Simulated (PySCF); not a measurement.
# FmH₂: relaxation and vibrations of the singlet

Where does singlet FmH₂ go from a linear start, is the end point a minimum, and what are its modes, charges and moments?

Method: PBE0, basis Fm Stuttgart RSC 1997 with ECP60, H def2-TZVP, scalar-relativistic core potentials, no spin–orbit coupling, density fitting; program: PySCF 2.14.0.

## (1) The starting structure

3 atoms, charge 0, spin multiplicity 1.

Bond lengths: Fm1–H2 1.990 Å, Fm1–H3 1.990 Å. Angles: H2–Fm1–H3 180.0°.

```xyz
3
charge 0 multiplicity 1
Fm    0.0000    0.0000    0.0000
H     0.0000    0.0000    1.9900
H     0.0000    0.0000   -1.9900
```

## (2) Finding the electronic state

The steps below are one call of a driver around PySCF. For each, scf.py gives the equivalent set-up of the SCF; relaxations use the driver's own optimiser. After this first run the driver tries any further starts and a stability analysis.

Input file scf.py:

```python
from pyscf import gto, scf, dft
mol = gto.M(atom='''
Fm     0.000000     0.000000     0.000000
H      0.000000     0.000000     1.990000
H      0.000000     0.000000    -1.990000''',
    basis={'Fm': 'Stuttgart RSC 1997', 'H': 'def2-TZVP'},
    ecp={'Fm': 'Stuttgart RSC 1997'},
    charge=0, spin=0)
mf = dft.RKS(mol, xc='PBE0')
mf.grids.atom_grid = (50, 194)
mf.grids.prune = None
aux = {'Fm': 'AutoAux', 'H': 'def2-universal-JKFIT'}  # AutoAux: made from the orbital basis by basis_set_exchange (get_aux=1)
mf = mf.density_fit(auxbasis=aux)
mf.conv_tol = 1e-08
mf.diis_space = 10
mf.max_cycle = 60
mf.verbose = 4
# dm0: spherical densities of the free atoms in this basis, scaled to the electron count
mf.diis, mf.max_cycle = scf.ADIIS(), 15
mf.kernel(dm0)
mf.diis, mf.max_cycle = True, 60
mf.kernel(mf.make_rdm1())
```

Launch:

```bash
$ OMP_NUM_THREADS=2 python axn.py task.json out
```

The program printed, cut to the lines that bear on the results:

```text
[... the frontier levels of the middle cycles are left out ...]
init E= -836.959357129383
  HOMO = -0.251939381756185  LUMO = -0.222192101643177  gap/eV = 0.80946
cycle= 1 E= -836.622126563902  delta_E= 0.337  |g|= 3.64  |ddm|= 3.68
  HOMO = 0.0790706214063467  LUMO = 0.0894192579664198  gap/eV = 0.28160
cycle= 2 E= -769.474520442219  delta_E= 67.1  |g|= 20.6  |ddm|= 12.2
cycle= 3 E= -832.577772898141  delta_E= -63.1  |g|= 8.66  |ddm|= 9.38
cycle= 4 E= -837.189428869425  delta_E= -4.61  |g|= 1.72  |ddm|= 3.85
cycle= 5 E= -837.270745228681  delta_E= -0.0813  |g|= 1.17  |ddm|= 2.75
cycle= 6 E= -837.319241393679  delta_E= -0.0485  |g|= 0.43  |ddm|= 1.77
cycle= 7 E= -837.315731469368  delta_E= 0.00351  |g|= 0.474  |ddm|= 0.626
cycle= 8 E= -837.327583939204  delta_E= -0.0119  |g|= 0.0546  |ddm|= 0.227
cycle= 9 E= -837.327570706926  delta_E= 1.32e-05  |g|= 0.0563  |ddm|= 0.231
cycle= 10 E= -837.327839568386  delta_E= -0.000269  |g|= 0.00406  |ddm|= 0.11
cycle= 11 E= -837.327830361793  delta_E= 9.21e-06  |g|= 0.0151  |ddm|= 0.017
cycle= 12 E= -837.327841761508  delta_E= -1.14e-05  |g|= 0.00197  |ddm|= 0.00821
cycle= 13 E= -837.327839100881  delta_E= 2.66e-06  |g|= 0.00784  |ddm|= 0.0058
cycle= 14 E= -837.327841947304  delta_E= -2.85e-06  |g|= 0.0021  |ddm|= 0.00382
cycle= 15 E= -837.327841620076  delta_E= 3.27e-07  |g|= 0.00327  |ddm|= 0.00412
SCF not converged.
init E= -837.327841620076
cycle= 1 E= -837.327831714409  delta_E= 9.91e-06  |g|= 0.0142  |ddm|= 0.0109
cycle= 2 E= -837.327642263752  delta_E= 0.000189  |g|= 0.0619  |ddm|= 0.0479
cycle= 3 E= -837.32784217632  delta_E= -0.0002  |g|= 8.38e-05  |ddm|= 0.0388
cycle= 4 E= -837.327842176999  delta_E= -6.78e-10  |g|= 4.59e-05  |ddm|= 7.9e-05
  HOMO = -0.170571041650195  LUMO = -0.0569417920809225  gap/eV = 3.09201
Extra cycle  E= -837.327842174672  delta_E= 2.33e-09  |g|= 0.000207  |ddm|= 9.76e-05
converged SCF energy = -837.327842174672
```

This step, with its further starts and checks, took 25 s on 2 threads of Arm Neoverse V1, shared host.

The starts that the driver tried:

```csv
start,energy (Eh)
the minimal-basis guess,-837.327842
a thermally smeared density,-837.327842
a smeared PBE density,-837.327842
```

The first run landed in a state that is too high. Following the other starts and the instabilities gains 21.4 kJ/mol (-837.33598 Eh), and the work goes on from there.

## (3) Linear start, singlet: relaxation

The program finds D∞h symmetry in the start, which this walk keeps. Threshold on the gradient: 0.0003 Eh/bohr, with a further test on the energy change.

Edit scf.py of step 2 so:

```diff
@@ -18,5 +18 @@
-# dm0: spherical densities of the free atoms in this basis, scaled to the electron count
-mf.diis, mf.max_cycle = scf.ADIIS(), 15
-mf.kernel(dm0)
-mf.diis, mf.max_cycle = True, 60
-mf.kernel(mf.make_rdm1())
+mf.kernel()
```

The optimiser's trace:

| step | energy (Eh) | change (kJ/mol) | largest symmetric gradient (Eh/bohr) |
| --- | --- | --- | --- |
| 0 | -837.335979 | 0.00 | 0.01356 |
| 1 | -837.337653 | -4.39 | 0.00739 |
| 2 | -837.338429 | -6.43 | 0.00099 |
| 3 | -837.338444 | -6.47 | 0.00008 |
| 4 | -837.338444 | -6.47 | 0.00000 |

The walk took 15 s.

After 4 steps and 6.5 kJ/mol it ends at D∞h: Fm–H 2.091 Å (×2); H–Fm–H 180.0°.

## (4) Frequencies

The point is checked on the finer grid, and tightened if its gradient asks for it. The Hessian and the dipole derivatives come from central differences of analytic gradients, with steps of 0.02 bohr.

Edit scf.py of step 3 so:

```diff
@@ -3,3 +3,3 @@
-Fm     0.000000     0.000000     0.000000
-H      0.000000     0.000000     1.990000
-H      0.000000     0.000000    -1.990000''',
+Fm    -0.000000     0.000000     0.000000
+H     -0.000000    -0.000000     2.090836
+H      0.000000     0.000000    -2.090836''',
@@ -10 +10 @@
-mf.grids.atom_grid = (50, 194)
+mf.grids.atom_grid = (75, 302)
@@ -14 +14 @@
-mf.conv_tol = 1e-08
+mf.conv_tol = 1e-10
```

This SCF starts from the last density.

SCF at the final geometry:

```text
init E= -837.337659517184
  HOMO = -0.192872105866194  LUMO = -0.0649604895173645  gap/eV = 3.48065
cycle= 1 E= -837.337659517183  delta_E= 9.09e-13  |g|= 1.02e-05  |ddm|= 9.99e-06
  HOMO = -0.192871259772751  LUMO = -0.0649602128302997  gap/eV = 3.48064
cycle= 2 E= -837.3376595171  delta_E= 8.32e-11  |g|= 4.23e-05  |ddm|= 3.28e-05
  HOMO = -0.192871930847069  LUMO = -0.0649604148853665  gap/eV = 3.48065
cycle= 3 E= -837.337659517197  delta_E= -9.73e-11  |g|= 2.23e-06  |ddm|= 2.71e-05
  HOMO = -0.192871982607663  LUMO = -0.0649604743814084  gap/eV = 3.48065
Extra cycle  E= -837.337659517198  delta_E= -1.02e-12  |g|= 3.32e-06  |ddm|= 6.28e-06
converged SCF energy = -837.337659517198
```

The whole step took 34 s.

Geometry: D∞h; Fm–H 2.091 Å (×2); H–Fm–H 180.0°.

Modes, for the most abundant isotopes:

```csv
ω (cm⁻¹),IR (km/mol),type
262i,656,bend
262i,656,bend
1157,1039,stretch
1273,0.0,stretch
```

With 2 modes imaginary (up to 262i cm⁻¹) this point is a saddle.

The SCF density has lower symmetry than the nuclear frame, so the modes carry no labels; pairs that should be degenerate can split.

Constants and moments:

* Dipole moment: 0.00 D
* Highest occupied level: -5.25 eV
* Lowest empty level: -1.77 eV
* Rotational constants: 1.913 cm⁻¹
* Zero-point energy (real modes): 14.5 kJ/mol
* Principal polarisabilities: 43.8, 43.8, 74.0 bohr³
* Principal traceless quadrupole moments about the centre of mass: -24.63, 12.32, 12.32 D Å

Charges (e) and bond orders:

| atom | Mulliken | Löwdin | polar tensor | Mayer order to Fm1 |
| --- | --- | --- | --- | --- |
| Fm1 | 0.43 | 0.36 | 1.26 | – |
| H2,3 | -0.21 | -0.18 | -0.63 | 0.94 |

Mulliken populations on Fm1 (outside its core potential): s 4.63, p 12.49, d 10.26, f 12.21.

## (5) Downhill along the imaginary mode

The start is the last point, displaced along its most imaginary mode.

The program finds C2v symmetry in the start, which this walk keeps. Threshold on the gradient: 0.0003 Eh/bohr, with a further test on the energy change.

Edit scf.py of step 4 so:

```diff
@@ -3,3 +3,3 @@
-Fm    -0.000000     0.000000     0.000000
-H     -0.000000    -0.000000     2.090836
-H      0.000000     0.000000    -2.090836''',
+Fm    -0.000665    -0.000665     0.000000
+H      0.084853     0.084853     2.090836
+H      0.084853     0.084853    -2.090836''',
@@ -10 +10 @@
-mf.grids.atom_grid = (75, 302)
+mf.grids.atom_grid = (50, 194)
@@ -14 +14 @@
-mf.conv_tol = 1e-10
+mf.conv_tol = 1e-08
```

The optimiser's trace:

```
step  energy (Eh)  change (kJ/mol)  largest symmetric gradient (Eh/bohr)
   0  -837.338581             0.00                               0.00080
   1  -837.338662            -0.21                               0.00102
   2  -837.338782            -0.53                               0.00125
   3  -837.338961            -1.00                               0.00150
   4  -837.339218            -1.67                               0.00173
   5  -837.339570            -2.60                               0.00190
   6  -837.340021            -3.78                               0.00245
   7  -837.340548            -5.16                               0.00334
   8  -837.341112            -6.64                               0.00413
   9  -837.342381            -9.98                               0.01079
  10  -837.343214           -12.16                               0.00681
  11  -837.344060           -14.39                               0.00501
  12  -837.345809           -18.98                               0.00162
  13  -837.345940           -19.32                               0.00065
  14  -837.345945           -19.33                               0.00037
  15  -837.345948           -19.34                               0.00001
```

The walk took 58 s.

Geometry (Å) and forces (eV/Å) at some steps:

```
step 0
Fm  -0.001  -0.001   0.000  -0.041  -0.041   0.000
H    0.085   0.085   2.091   0.020   0.021  -0.027
H    0.085   0.085  -2.091   0.021   0.020   0.027
step 1
Fm  -0.015  -0.015   0.000  -0.052  -0.052   0.000
H    0.092   0.092   2.087   0.026   0.027  -0.020
H    0.092   0.092  -2.087   0.027   0.026   0.020
step 8
Fm  -0.214  -0.214   0.000  -0.078  -0.078   0.001
H    0.192   0.192   2.025   0.039   0.039  -0.213
H    0.192   0.192  -2.025   0.039   0.039   0.212
step 15
Fm  -0.470  -0.470   0.000   0.000   0.000  -0.002
H    0.319   0.319   1.687   0.000   0.000   0.001
H    0.319   0.319  -1.687   0.000   0.001   0.001
```

End point (C2v, 15 steps, 19.3 kJ/mol gained): Fm–H 2.023 Å (×2); H–Fm–H 113.0°.

## (6) Vibrations and properties at this point

As before: finer grid, then central differences.

Edit scf.py of step 5 so:

```diff
@@ -3,3 +3,3 @@
-Fm    -0.000665    -0.000665     0.000000
-H      0.084853     0.084853     2.090836
-H      0.084853     0.084853    -2.090836''',
+Fm    -0.006141    -0.006141     0.000000
+H      0.783289     0.783289     1.686738
+H      0.783289     0.783289    -1.686738''',
@@ -10 +10 @@
-mf.grids.atom_grid = (50, 194)
+mf.grids.atom_grid = (75, 302)
@@ -14 +14 @@
-mf.conv_tol = 1e-08
+mf.conv_tol = 1e-10
```

SCF at the final geometry:

```text
init E= -837.345137822754
  HOMO = -0.20726724313025  LUMO = -0.061920105590688  gap/eV = 3.95510
cycle= 1 E= -837.345137822758  delta_E= -3.87e-12  |g|= 1.93e-06  |ddm|= 5.34e-06
  HOMO = -0.207267139818349  LUMO = -0.0619197566540924  gap/eV = 3.95510
Extra cycle  E= -837.345137822758  delta_E= 2.27e-13  |g|= 6.4e-06  |ddm|= 7.72e-06
converged SCF energy = -837.345137822758
```

The whole step took 96 s on 2 threads of Arm Neoverse V1, shared host.

Geometry: C2v; Fm–H 2.023 Å (×2); H–Fm–H 113.0°.

Modes, for the most abundant isotopes:

```json
{"ω (cm⁻¹)": "404", "IR (km/mol)": "119", "μ (u)": "1.01"}
{"ω (cm⁻¹)": "1300", "IR (km/mol)": "699", "μ (u)": "1.01"}
{"ω (cm⁻¹)": "1329", "IR (km/mol)": "209", "μ (u)": "1.01"}
```

All wavenumbers are real: a minimum.

Here the density breaks the symmetry of the frame, and no labels are given.

Constants and moments:

* Dipole moment: 5.20 D
* Highest occupied level: -5.64 eV
* Lowest empty level: -1.68 eV
* Rotational constants: 6.763, 2.94, 2.049 cm⁻¹
* Zero-point energy: 18.1 kJ/mol
* Principal polarisabilities: 43.4, 54.3, 70.2 bohr³
* Principal traceless quadrupole moments about the centre of mass: -12.86, 1.67, 11.19 D Å
* Entropy at 298.15 K and 1 bar: 244.9 J/(mol K)
* Heat capacity Cp at 298.15 K: 40.6 J/(mol K)
* Enthalpy at 298.15 K above 0 K: 10.77 kJ/mol
* Rotational symmetry number: 2

Populations by atom (charges in e):

```json
{"atom": "Fm1", "Mulliken": "0.40", "Löwdin": "0.31", "polar tensor": "1.02", "Mayer order to Fm1": "–"}
{"atom": "H2,3", "Mulliken": "-0.20", "Löwdin": "-0.15", "polar tensor": "-0.51", "Mayer order to Fm1": "0.94"}
```

Outer orbital energies (eV). occupied: -7.40, -7.03, -6.88, -6.69, -6.55, -6.35, -6.16, -5.64; empty: -1.68, -1.61, -0.01, 0.08.

Mulliken populations on Fm1 (outside its core potential): s 4.81, p 12.26, d 10.53, f 12.00.

## (7) The points found, side by side

| spin | group | bonds | imaginary modes (cm⁻¹) | ΔE (kJ/mol) | with zero-point energy |
| --- | --- | --- | --- | --- | --- |
| singlet | C2v (density of lower symmetry) | Fm–H 2.023 Å (×2) | none | 0.0 | 0.0 |
| singlet | D∞h (density of lower symmetry) | Fm–H 2.091 Å (×2) | 262i, 262i | 19.6 | – |

## (8) Real-space pictures of the lowest minimum

The plane holds Fm1 at (0.00, 0.00), H2 at (2.02, 0.00), H3 at (-0.79, 1.86) Å. Columns run from x = -2.85 to 4.35 Å, rows from y = 4.05 (top) to -1.95 Å, in steps of 0.3 Å. Electrons inside core potentials are absent.

Density (cut at 5 e/Å³):

Ten steps from '0' (0.000 e/Å³) to '9' (5.000 e/Å³), finer at the low end (step k begins (100^(k/10) - 1)/99 of the way up):
```
0000000000000000000000000
0000000000000000000000000
0000000000000000000000000
0000000000000000000000000
0000011111000000000000000
0000123322100000000000000
0001234543210000000000000
0001246764210000000000000
0001246764311000000000000
0001234554321111100000000
0001123455543212211000000
0000123578875333332100000
0000124799997544543210000
0000135899998556764210000
0000135899998556764210000
0000125799997444543210000
0000023578875333332100000
0000012345553222211000000
0000001123322111100000000
0000000011111000000000000
0000000000000000000000000
```

ELF (0 where the density is under 0.005 e/Å³):

Ten even steps from '0' (0.00) to '9' (1.00):
```
0000000000000000000000000
0000000000000000000000000
0000089998000000000000000
0008999999970000000000000
0079999999994000000000000
0099999999994000000000000
0799999999983000000000000
0899999999961000000000000
0799999999510001477000000
0689999974210004899970000
0356654322221028999997000
0111111134453139999999000
0000012236653249999999000
0000124443454259999999700
0000135554343259999999700
0001234456532149999999000
0001123454542139999999000
0000011234542027999997000
0000000123331015899980000
0000000011210013688700000
0000000001110001340000000
```

Lowest empty orbital at -1.68 eV (sign arbitrary; one member if degenerate):

Ten even steps from '0' (-1.94 Å^-3/2) to '9' (1.93 Å^-3/2):
```
5555555555555555555555555
5555555555555555555555555
5555555555555555555555555
5555555555555555555555555
5555555555555555555555555
5555555555555555555555555
5555555555555555555555555
5555555555555555444455555
5555555555555544444445555
5554444455555444444444555
5544444445554444444444555
5544444445554444444444555
5544444324644444444444555
5554444410344444444444555
5555444556985555444444555
5555555553576555544445555
5555555544455555554445555
5555555544455555555555555
5555555444455555555555555
5555555444455555555555555
5555555444455555555555555
```

Values on the line from Fm1 (at 0) through H2 (at 2.023 Å):

```csv
distance (Å),density (e/Å³),ELF,electrostatic potential (V)
-0.71,4.22,0.506,60.3
0.81,2.21,0.426,39.4
1.01,0.853,0.301,17.9
1.21,0.518,0.317,8.66
1.42,0.544,0.754,5.85
1.62,0.793,0.987,10.8
1.82,1.37,1,41.1
2.12,1.73,1,110
2.33,0.784,1,19.1
2.53,0.361,1,4.31
2.73,0.171,1,-0.0809
2.93,0.0843,1,-1.48
3.14,0.043,1,-1.85
```

Making the fields took 1 s.

## (9) Results

```
                            quantity                             value
                             minimum                      singlet, C2v
                            geometry  Fm–H 2.023 Å (×2); H–Fm–H 113.0°
                  wavenumbers (cm⁻¹)                   404, 1300, 1329
                       dipole moment                            5.20 D
highest occupied, lowest empty level                   -5.64, -1.68 eV
          polar-tensor charge of Fm1                           +1.02 e
                   zero-point energy                       18.1 kJ/mol
                 entropy at 298.15 K                   244.9 J/(mol K)
```

What this shows: From D∞h at the start the molecule goes to a C2v minimum, after a first stop at a second-order saddle point 19.6 kJ/mol higher, from which it was pushed off along an imaginary mode. In the infrared the band at 1300 cm⁻¹ (stretch) leads. With 5.2 D the molecule is strongly polar. The first SCF alone would have been 21 kJ/mol too high. Only this shape and spin were tried, so other structures or states may lie lower. The SCF density has lower symmetry than the nuclear frame. The stability of the closed-shell solution was not tested. Spin–orbit coupling, left out here, can matter for elements this heavy.

The search up to here took 3.8 min.
